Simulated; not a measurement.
# Platinum, dhcp under r²SCAN: from relaxation to bulk modulus, part 3 of 3

Aim: take platinum in the dhcp structure, relax it, solve it on a dense k-mesh, then scale the cell to 7 volumes from 88 to 112 % of the relaxed one and try a fit of the equation of state. The start is ferromagnetic. The k-meshes are 13×13×4 for the relaxation; 17×17×5 for the dense run; 15×15×4 for the volumes.

DFT, r2SCAN, plane waves (500 eV) with PAW, scalar-relativistic. The steps go on from the part before.

## (11) Energy and pressure against volume

All volumes keep the relaxed shape and fractional coordinates.

| V (Å³/atom) | E − lowest (meV/atom) | P from the stress (GPa) | largest moment (μB) |
| --- | --- | --- | --- |
| 13.504 | 242.3 | 48.46 | 0.00 |
| 14.118 | 97.7 | 28.07 | 0.00 |
| 14.732 | 22.1 | 12.26 | 0.00 |
| 15.345 | 0.0 | 0.03 | 0.00 |
| 15.959 | 19.2 | -9.43 | 0.00 |
| 16.573 | 70.2 | -16.67 | 0.11 |
| 17.187 | 142.4 | -21.45 | 0.49 |

No single fit is made: the magnetic state changes along the curve.

## (12) Outcome

The summary covers parts 1 to 3.

| quantity | value |
| --- | --- |
| space group (spins left aside) | P6_3/mmc (No. 194) |
| conventional cell | a = 2.756 Å, c = 9.330 Å (c/a = 3.385) |
| volume | 15.345 Å³/atom |
| shortest distance | 2.756 Å |
| gap on the mesh | none (levels filled in part) |
| magnetic state | non-magnetic |
| relative to fcc | +35 meV/atom |

What this shows: From the guessed start the volume grew by 1.7 % in 9 steps. It lies 35 meV/atom above the element's reference form at the same level (fcc, from a run of its own). The moments die out: the run ends non-magnetic. No gap shows: it is a metal or semimetal at this level. Relaxation kept the symmetry; phonons were not checked.

Run times: 9 timed runs behind this (inputs of 4 atoms) took 42 s to 14 min of wall time each (median 69 s), on 2 threads of Arm Neoverse V2. Of these: r2SCAN equation of state (7 runs), 42 s to 1.8 min each; r2SCAN relaxation, 14 min. Launch command: `dft run input.yaml --threads 2 --pin off --max-ram 6144MiB --backend cpu --events-out ev --progress --plain --runs-dir out`. Each time covers all that its run computed. The hosts were shared with other jobs. The program was a development build.
